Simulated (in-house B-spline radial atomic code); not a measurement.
# No²⁺: excited configurations

How much energy does it take to promote electrons of No²⁺ to other shells? Each configuration is solved by itself and compared with the reference.

Program: in-house B-spline radial atomic code version 1. Level of theory: scalar-relativistic (spin-free one-electron X2C) B3LYP, spin-polarised, spherical density, exact exchange averaged over the configuration, Fermi nucleus, basis-set limit. These are calculated values, not measurements, unless marked.

## Step 1: Starting point

```
element       : nobelium (Z = 102)
charge        : +2
electrons     : 100
configuration : [Rn] 5f14
Hamiltonian   : scalar-relativistic (X2C)
nucleus       : Fermi, rms radius 5.899 fm
```

Outer shells as boxes (Hund's rule):

[Rn] 5f14
```
[Rn] core
5f [↑↓][↑↓][↑↓][↑↓][↑↓][↑↓][↑↓]
```

Where spins are not typed, each open shell is filled with up spins first.

## Step 2: The reference configuration

Settings, as recorded:

```ini
Z = 102
electrons = 100.0
configuration = [Rn] 5f14
hamiltonian = x2c
method = b3lyp
spin_polarised = True
nucleus = fermi
rms_radius = 5.8989240695087215
mass_number = 259
atomic_mass = 259.100998364
speed_of_light = 137.035999084
exact_exchange = averaged over the configuration
```

Launch:

```
> python run_scf.py task.json out
```

One command runs all members of the session, one after another, from task.json.

The program writes no log. Results of the run, from its result record (rounded, main fields):

```text
status: converged
scf [iteration, energy, orbital gradient]:
  - [1, -36596.1866912, 2.22]
  - [2, -36598.5765282, 0.265]
  - [3, -36599.3582734, 0.0734]
  - [4, -36599.4875414, 0.0366]
  - [5, -36599.4202882, 0.0479]
  - [6, -36599.50011, 0.0199]
  - [7, -36599.5160968, 0.00251]
  - [8, -36599.5163291, 6.47e-05]
  - [9, -36599.5163292, 5.96e-06]
  - [10, -36599.5163292, 1.37e-06]
  - [11, -36599.5163292, 8.58e-08]
energy [hartree]: {"total": -36599.5163292, "kinetic": 47872.1014094, "nuclear": -97344.3370212, "coulomb": 13466.2756239, "exact_exchange": -116.47810608, "xc": -477.078235187}
orbitals [hartree, bohr; up spins, the down spins are equal]:
  - ["name", "occ", "eps", "<r>", "<r^2>", "<1/r>", "r_max"]
  - ["1s up", 1.0, -5489.4307, 0.010607, 0.00016657, 179.62, 0.0055034]
  - ["2s up", 1.0, -1070.6694, 0.04754, 0.0027576, 43.82, 0.040583]
  - ["2p up", 3.0, -862.80773, 0.045878, 0.0026049, 28.613, 0.035057]
  - ["3s up", 1.0, -279.96758, 0.12525, 0.018137, 15.102, 0.11674]
  - ["3p up", 3.0, -223.24892, 0.13129, 0.020141, 11.159, 0.12126]
  - ["3d up", 5.0, -177.41028, 0.1215, 0.017255, 9.8572, 0.10022]
  - ["4s up", 1.0, -76.082279, 0.27006, 0.082525, 6.2957, 0.25912]
  - ["4p up", 3.0, -57.476371, 0.29382, 0.098213, 4.9571, 0.28028]
  - ["4d up", 5.0, -40.179381, 0.30553, 0.10739, 4.3595, 0.28441]
  - ["5s up", 1.0, -18.113041, 0.54715, 0.33499, 2.8024, 0.52531]
  - ["5p up", 3.0, -12.053433, 0.61862, 0.42991, 2.2581, 0.58625]
  - ["4f up", 7.0, -23.547679, 0.29471, 0.10068, 3.9942, 0.24231]
  - ["5d up", 5.0, -6.0922106, 0.71803, 0.58607, 1.8655, 0.65589]
  - ["6s up", 1.0, -2.976322, 1.2138, 1.65, 1.1336, 1.1024]
  - ["6p up", 3.0, -1.5707075, 1.5435, 2.6914, 0.84194, 1.3442]
  - ["5f up", 7.0, -0.82851683, 1.0471, 1.3547, 1.284, 0.78616]
sum_r [bohr^k]: {"-1": 1019.231, "1": 50.46383, "2": 51.11279}
```

Wall time 0.57 s (1 thread, shared host).

## Step 3: Configuration [Rn] 5f13 6f1

Changes to the settings of step 2:

```diff
@@ -2,3 +2,3 @@
 electrons = 100.0
-configuration = [Rn] 5f14
+configuration = [Rn] 5f13 6f1
 hamiltonian = x2c
```

Results of the run:

```text
status: converged
iterations: 10
energy [hartree]: {"total": -36598.7864725, "kinetic": 47872.0239435, "nuclear": -97302.3673754, "coulomb": 13424.4302723, "exact_exchange": -116.276761813, "xc": -476.596551016}
orbitals [hartree, bohr; first row names the columns]:
  - ["name", "occ", "eps", "<r>"]
  - ["1s up", 1.0, -5489.8461, 0.010607]
  - ["1s down", 1.0, -5489.8461, 0.010607]
  - ["2s up", 1.0, -1071.0955, 0.04754]
  - ["2s down", 1.0, -1071.0953, 0.04754]
  - ["2p up", 3.0, -863.23354, 0.045878]
  - ["2p down", 3.0, -863.23325, 0.045878]
  - ["3s up", 1.0, -280.40738, 0.12525]
  - ["3s down", 1.0, -280.4003, 0.12525]
  - ["3p up", 3.0, -223.68909, 0.13129]
  - ["3p down", 3.0, -223.68128, 0.13129]
  - ["3d up", 5.0, -177.84974, 0.1215]
  - ["3d down", 5.0, -177.84261, 0.1215]
  - ["4s up", 1.0, -76.520074, 0.27005]
  - ["4s down", 1.0, -76.515651, 0.27006]
  - ["4p up", 3.0, -57.913462, 0.29381]
  - ["4p down", 3.0, -57.909692, 0.29381]
  - ["4d up", 5.0, -40.616588, 0.30554]
  - ["4d down", 5.0, -40.612262, 0.30552]
  - ["5s up", 1.0, -18.556761, 0.5471]
  - ["5s down", 1.0, -18.535178, 0.54689]
  - ["5p up", 3.0, -12.496114, 0.61833]
  - ["5p down", 3.0, -12.468318, 0.61807]
  - ["4f up", 7.0, -23.987454, 0.2947]
  - ["4f down", 7.0, -23.97936, 0.29474]
  - ["5d up", 5.0, -6.5293322, 0.71665]
  - ["5d down", 5.0, -6.494235, 0.71641]
  - ["6s up", 1.0, -3.3519762, 1.1993]
  - ["6s down", 1.0, -3.3302008, 1.2012]
  - ["6p up", 3.0, -1.8965686, 1.4979]
  - ["6p down", 3.0, -1.8816841, 1.5023]
  - ["5f up", 7.0, -1.2290165, 1.005]
  - ["5f down", 6.0, -1.2035029, 1.009]
  - ["6f up", 1.0, -0.24567886, 5.7134]
sum_r [bohr^k]: {"-1": 1018.821, "1": 54.30096, "2": 83.44628}
energy_minus_base [hartree]: 0.729856744
```

It took 0.67 s on 1 thread, shared host.

energy_minus_base is the energy less that of the reference run.

Radial density 4πr²n(r) and radial functions P(r) = rR(r):

```
r (bohr)      4πr²n  5f down    6f up
 0.00178      106.5   0.0000   0.0000
 0.00292      143.9   0.0000   0.0000
 0.00476      167.9   0.0000   0.0000
 0.00778      160.3   0.0001   0.0000
  0.0127      133.6   0.0007   0.0001
  0.0208      154.6   0.0036   0.0004
  0.0339      207.2   0.0176   0.0018
  0.0554      168.3   0.0732   0.0076
  0.0905      195.4   0.2347   0.0244
   0.148      149.5   0.5012   0.0520
   0.241      152.6   0.5138   0.0526
   0.394      70.92  -0.1913  -0.0218
   0.644      53.18  -1.0009  -0.1018
    1.05      24.30  -0.9349  -0.0687
    1.72      7.072  -0.4325   0.0628
    2.81     0.5209  -0.1081   0.2645
    4.59     0.2109  -0.0105   0.4565
    7.49     0.1104  -0.0002   0.3323
    12.2   0.003552   0.0000   0.0596
    20.0  1.350e-06   0.0000   0.0012
```

Clear maxima of the radial density (full grid of the record): 0.0061, 0.034, 0.12, 0.24, 4.6 bohr.

## Step 4: [Xe] 4f13 5d10 5f14 6s2 6p6 7p1

Changes to the settings of step 3:

```diff
@@ -2,3 +2,3 @@
 electrons = 100.0
-configuration = [Rn] 5f13 6f1
+configuration = [Xe] 4f13 5d10 5f14 6s2 6p6 7p1
 hamiltonian = x2c
```

Results of the run:

```text
status: converged
iterations: 10
energy [hartree]: {"total": -36576.1093662, "kinetic": 47853.0726422, "nuclear": -97206.7631198, "coulomb": 13368.7440108, "exact_exchange": -115.706519484, "xc": -475.456379921}
orbitals [hartree, bohr; first row names the columns]:
  - ["name", "occ", "eps", "<r>"]
  - ["1s up", 1.0, -5490.8062, 0.010607]
  - ["1s down", 1.0, -5490.8059, 0.010607]
  - ["2s up", 1.0, -1072.126, 0.047542]
  - ["2s down", 1.0, -1072.1232, 0.047541]
  - ["2p up", 3.0, -864.26116, 0.045881]
  - ["2p down", 3.0, -864.2581, 0.04588]
  - ["3s up", 1.0, -281.53415, 0.12525]
  - ["3s down", 1.0, -281.47552, 0.12524]
  - ["3p up", 3.0, -224.81322, 0.13128]
  - ["3p down", 3.0, -224.74628, 0.13126]
  - ["3d up", 5.0, -178.97147, 0.1215]
  - ["3d down", 5.0, -178.91013, 0.12147]
  - ["4s up", 1.0, -77.391989, 0.26944]
  - ["4s down", 1.0, -77.299056, 0.26948]
  - ["4p up", 3.0, -58.712059, 0.29286]
  - ["4p down", 3.0, -58.623599, 0.29293]
  - ["4d up", 5.0, -41.381774, 0.30404]
  - ["4d down", 5.0, -41.286686, 0.30417]
  - ["5s up", 1.0, -18.7712, 0.54321]
  - ["5s down", 1.0, -18.746044, 0.54351]
  - ["5p up", 3.0, -12.626301, 0.61308]
  - ["5p down", 3.0, -12.608085, 0.61344]
  - ["4f up", 7.0, -24.81249, 0.29225]
  - ["4f down", 6.0, -24.725168, 0.2928]
  - ["5d up", 5.0, -6.5869108, 0.70826]
  - ["5d down", 5.0, -6.5731361, 0.70879]
  - ["5f up", 7.0, -1.2018673, 0.97991]
  - ["5f down", 7.0, -1.1921495, 0.98207]
  - ["6s up", 1.0, -3.2826488, 1.1933]
  - ["6s down", 1.0, -3.2760139, 1.1943]
  - ["6p up", 3.0, -1.8202433, 1.495]
  - ["6p down", 3.0, -1.8157877, 1.496]
  - ["7p up", 1.0, -0.49009038, 3.9292]
sum_r [bohr^k]: {"-1": 1017.889, "1": 52.65987, "2": 64.07738}
energy_minus_base [hartree]: 23.406963
```

Wall time 0.57 s (1 thread, shared host).

## Step 5: [Xe] 4f14 5d10 5f14 6s2 6p5 7s1

Changes to the settings of step 4:

```diff
@@ -2,3 +2,3 @@
 electrons = 100.0
-configuration = [Xe] 4f13 5d10 5f14 6s2 6p6 7p1
+configuration = [Xe] 4f14 5d10 5f14 6s2 6p5 7s1
 hamiltonian = x2c
```

Results of the run:

```text
status: converged
iterations: 10
energy [hartree]: {"total": -36598.5662648, "kinetic": 47871.1321075, "nuclear": -97325.3451619, "coulomb": 13448.8710387, "exact_exchange": -116.360933429, "xc": -476.863315619}
orbitals [hartree, bohr; first row names the columns]:
  - ["name", "occ", "eps", "<r>"]
  - ["1s up", 1.0, -5489.622, 0.010607]
  - ["1s down", 1.0, -5489.6185, 0.010607]
  - ["2s up", 1.0, -1070.8508, 0.047539]
  - ["2s down", 1.0, -1070.849, 0.04754]
  - ["2p up", 3.0, -862.98983, 0.045878]
  - ["2p down", 3.0, -862.98748, 0.045878]
  - ["3s up", 1.0, -280.14082, 0.12525]
  - ["3s down", 1.0, -280.13908, 0.12525]
  - ["3p up", 3.0, -223.42202, 0.13129]
  - ["3p down", 3.0, -223.42024, 0.13129]
  - ["3d up", 5.0, -177.58333, 0.1215]
  - ["3d down", 5.0, -177.58214, 0.1215]
  - ["4s up", 1.0, -76.256592, 0.27006]
  - ["4s down", 1.0, -76.253286, 0.27006]
  - ["4p up", 3.0, -57.650661, 0.29382]
  - ["4p down", 3.0, -57.647418, 0.29382]
  - ["4d up", 5.0, -40.353544, 0.30554]
  - ["4d down", 5.0, -40.350944, 0.30553]
  - ["5s up", 1.0, -18.289944, 0.54719]
  - ["5s down", 1.0, -18.283245, 0.54726]
  - ["5p up", 3.0, -12.231329, 0.6188]
  - ["5p down", 3.0, -12.225689, 0.61886]
  - ["4f up", 7.0, -23.721015, 0.29472]
  - ["4f down", 7.0, -23.719014, 0.29471]
  - ["5d up", 5.0, -6.2733896, 0.71847]
  - ["5d down", 5.0, -6.2672046, 0.71779]
  - ["5f up", 7.0, -1.009182, 1.0323]
  - ["5f down", 7.0, -0.993185, 1.0263]
  - ["6s up", 1.0, -3.1650955, 1.2078]
  - ["6s down", 1.0, -3.1170355, 1.2058]
  - ["6p up", 3.0, -1.7389644, 1.5218]
  - ["6p down", 2.0, -1.7006448, 1.5194]
  - ["7s up", 1.0, -0.69675283, 3.0474]
sum_r [bohr^k]: {"-1": 1019.048, "1": 51.59299, "2": 57.4335}
energy_minus_base [hartree]: 0.95006445
```

Wall time 0.52 s (1 thread, shared host).

## Step 6: [Xe] 4f14 5d9 5f14 6s2 6p6 7f1

Changes to the settings of step 5:

```diff
@@ -2,3 +2,3 @@
 electrons = 100.0
-configuration = [Xe] 4f14 5d10 5f14 6s2 6p5 7s1
+configuration = [Xe] 4f14 5d9 5f14 6s2 6p6 7f1
 hamiltonian = x2c
```

Results of the run:

```text
status: converged
iterations: 10
energy [hartree]: {"total": -36593.412038, "kinetic": 47866.3848211, "nuclear": -97273.9764593, "coulomb": 13406.6513212, "exact_exchange": -116.105920858, "xc": -476.365800144}
orbitals [hartree, bohr; first row names the columns]:
  - ["name", "occ", "eps", "<r>"]
  - ["1s up", 1.0, -5490.1287, 0.010607]
  - ["1s down", 1.0, -5490.1285, 0.010607]
  - ["2s up", 1.0, -1071.3716, 0.047539]
  - ["2s down", 1.0, -1071.3593, 0.047539]
  - ["2p up", 3.0, -863.51058, 0.045877]
  - ["2p down", 3.0, -863.49863, 0.045877]
  - ["3s up", 1.0, -280.62129, 0.12525]
  - ["3s down", 1.0, -280.61485, 0.12525]
  - ["3p up", 3.0, -223.90195, 0.13128]
  - ["3p down", 3.0, -223.89487, 0.13128]
  - ["3d up", 5.0, -178.0697, 0.12149]
  - ["3d down", 5.0, -178.05829, 0.12149]
  - ["4s up", 1.0, -76.724746, 0.27003]
  - ["4s down", 1.0, -76.711528, 0.27004]
  - ["4p up", 3.0, -58.116666, 0.29378]
  - ["4p down", 3.0, -58.10462, 0.29378]
  - ["4d up", 5.0, -40.819679, 0.30549]
  - ["4d down", 5.0, -40.804206, 0.30554]
  - ["5s up", 1.0, -18.733727, 0.54659]
  - ["5s down", 1.0, -18.680536, 0.54632]
  - ["5p up", 3.0, -12.660456, 0.6173]
  - ["5p down", 3.0, -12.595557, 0.61727]
  - ["4f up", 7.0, -24.185592, 0.29464]
  - ["4f down", 7.0, -24.172692, 0.29459]
  - ["5d up", 5.0, -6.6759435, 0.71422]
  - ["5d down", 4.0, -6.6291898, 0.71485]
  - ["5f up", 7.0, -1.3405236, 0.9909]
  - ["5f down", 7.0, -1.3041936, 0.99985]
  - ["6s up", 1.0, -3.4363697, 1.1951]
  - ["6s down", 1.0, -3.4222668, 1.1976]
  - ["6p up", 3.0, -1.969937, 1.4927]
  - ["6p down", 3.0, -1.9638662, 1.4958]
  - ["7f up", 1.0, -0.16955356, 9.8265]
sum_r [bohr^k]: {"-1": 1018.544, "1": 58.47464, "2": 156.4611}
energy_minus_base [hartree]: 6.10429122
```

Run time: 0.56 s. Hardware: 1 thread, shared host.

## Step 7: Run with [Xe] 4f14 5d10 5f14 6s2 6p5 7p1

Changes to the settings of step 6:

```diff
@@ -2,3 +2,3 @@
 electrons = 100.0
-configuration = [Xe] 4f14 5d9 5f14 6s2 6p6 7f1
+configuration = [Xe] 4f14 5d10 5f14 6s2 6p5 7p1
 hamiltonian = x2c
```

Results of the run:

```text
status: converged
iterations: 10
energy [hartree]: {"total": -36598.3297856, "kinetic": 47870.5287828, "nuclear": -97318.3302228, "coulomb": 13442.6099655, "exact_exchange": -116.32963896, "xc": -476.808672065}
orbitals [hartree, bohr; first row names the columns]:
  - ["name", "occ", "eps", "<r>"]
  - ["1s up", 1.0, -5489.6858, 0.010607]
  - ["1s down", 1.0, -5489.6831, 0.010607]
  - ["2s up", 1.0, -1070.9134, 0.047539]
  - ["2s down", 1.0, -1070.9121, 0.047539]
  - ["2p up", 3.0, -863.05264, 0.045878]
  - ["2p down", 3.0, -863.0503, 0.045878]
  - ["3s up", 1.0, -280.20299, 0.12525]
  - ["3s down", 1.0, -280.20152, 0.12525]
  - ["3p up", 3.0, -223.48443, 0.13129]
  - ["3p down", 3.0, -223.48263, 0.13129]
  - ["3d up", 5.0, -177.64572, 0.1215]
  - ["3d down", 5.0, -177.64455, 0.1215]
  - ["4s up", 1.0, -76.318766, 0.27006]
  - ["4s down", 1.0, -76.315851, 0.27006]
  - ["4p up", 3.0, -57.713141, 0.29382]
  - ["4p down", 3.0, -57.709997, 0.29382]
  - ["4d up", 5.0, -40.415982, 0.30554]
  - ["4d down", 5.0, -40.41352, 0.30553]
  - ["5s up", 1.0, -18.352051, 0.5472]
  - ["5s down", 1.0, -18.34579, 0.54726]
  - ["5p up", 3.0, -12.293987, 0.61878]
  - ["5p down", 3.0, -12.288342, 0.61887]
  - ["4f up", 7.0, -23.783449, 0.29472]
  - ["4f down", 7.0, -23.781528, 0.29471]
  - ["5d up", 5.0, -6.3360485, 0.7185]
  - ["5d down", 5.0, -6.3300272, 0.71781]
  - ["5f up", 7.0, -1.0714948, 1.0293]
  - ["5f down", 7.0, -1.056055, 1.0251]
  - ["6s up", 1.0, -3.2271569, 1.2077]
  - ["6s down", 1.0, -3.1803071, 1.2056]
  - ["6p up", 3.0, -1.7986156, 1.5138]
  - ["6p down", 2.0, -1.7631948, 1.5172]
  - ["7p up", 1.0, -0.48760687, 3.9503]
sum_r [bohr^k]: {"-1": 1018.977, "1": 52.43846, "2": 64.20309}
energy_minus_base [hartree]: 1.18654359
```

It took 0.59 s on 1 thread, shared host.

## Step 8: Run with [Rn] 5f13 7d1

Changes to the settings of step 7:

```diff
@@ -2,3 +2,3 @@
 electrons = 100.0
-configuration = [Xe] 4f14 5d10 5f14 6s2 6p5 7p1
+configuration = [Rn] 5f13 7d1
 hamiltonian = x2c
```

Results of the run:

```text
status: converged
iterations: 10
energy [hartree]: {"total": -36598.8395232, "kinetic": 47872.072091, "nuclear": -97302.7121804, "coulomb": 13424.6939497, "exact_exchange": -116.279582898, "xc": -476.613800592}
orbitals [hartree, bohr; first row names the columns]:
  - ["name", "occ", "eps", "<r>"]
  - ["1s up", 1.0, -5489.8426, 0.010607]
  - ["1s down", 1.0, -5489.8426, 0.010607]
  - ["2s up", 1.0, -1071.0922, 0.04754]
  - ["2s down", 1.0, -1071.0918, 0.04754]
  - ["2p up", 3.0, -863.23018, 0.045878]
  - ["2p down", 3.0, -863.22975, 0.045878]
  - ["3s up", 1.0, -280.40463, 0.12525]
  - ["3s down", 1.0, -280.39758, 0.12525]
  - ["3p up", 3.0, -223.68636, 0.13129]
  - ["3p down", 3.0, -223.67858, 0.13129]
  - ["3d up", 5.0, -177.84698, 0.1215]
  - ["3d down", 5.0, -177.83981, 0.1215]
  - ["4s up", 1.0, -76.517491, 0.27005]
  - ["4s down", 1.0, -76.51298, 0.27006]
  - ["4p up", 3.0, -57.91088, 0.29381]
  - ["4p down", 3.0, -57.907023, 0.29381]
  - ["4d up", 5.0, -40.614034, 0.30554]
  - ["4d down", 5.0, -40.60959, 0.30553]
  - ["5s up", 1.0, -18.554336, 0.5471]
  - ["5s down", 1.0, -18.532604, 0.54689]
  - ["5p up", 3.0, -12.493595, 0.61832]
  - ["5p down", 3.0, -12.465723, 0.61807]
  - ["4f up", 7.0, -23.984889, 0.2947]
  - ["4f down", 7.0, -23.976761, 0.29474]
  - ["5d up", 5.0, -6.5266704, 0.71664]
  - ["5d down", 5.0, -6.4915221, 0.71639]
  - ["6s up", 1.0, -3.3503303, 1.1998]
  - ["6s down", 1.0, -3.327065, 1.2014]
  - ["6p up", 3.0, -1.8964955, 1.4981]
  - ["6p down", 3.0, -1.8795439, 1.5036]
  - ["5f up", 7.0, -1.2267218, 1.0054]
  - ["5f down", 6.0, -1.2007487, 1.0095]
  - ["7d up", 1.0, -0.30221124, 5.8271]
sum_r [bohr^k]: {"-1": 1018.824, "1": 54.42583, "2": 84.75474}
energy_minus_base [hartree]: 0.676806024
```

Run time: 0.56 s. Hardware: 1 thread, shared host.

## Step 9: Energies above the reference

| net move | configuration | 2|M_S|+1 | energy above the reference (eV) | largest <r> (bohr) |
| --- | --- | --- | --- | --- |
| 5f → 7d | [Rn] 5f13 7d1 | 3 | 18.417 | 5.83 |
| 5f → 6f | [Rn] 5f13 6f1 | 3 | 19.860 | 5.71 |
| 6p → 7s | [Xe] 4f14 5d10 5f14 6s2 6p5 7s1 | 3 | 25.853 | 3.05 |
| 6p → 7p | [Xe] 4f14 5d10 5f14 6s2 6p5 7p1 | 3 | 32.287 | 3.95 |
| 5d → 7f | [Xe] 4f14 5d9 5f14 6s2 6p6 7f1 | 3 | 166.11 | 9.83 |
| 4f → 7p | [Xe] 4f13 5d10 5f14 6s2 6p6 7p1 | 3 | 636.94 | 3.93 |

What this shows: At the bottom stands 5f → 7d (18.417 eV), at the top 4f → 7p (636.94 eV). 2 of them lie more than 60 % above minus the reference's highest level (22.545 eV), in the range where a state can decay by emitting an electron. The reference has 2|M_S|+1 = 1; 6 of the configurations differ from it in spin. These are spherical averages at the typed spins, not spectroscopic levels.
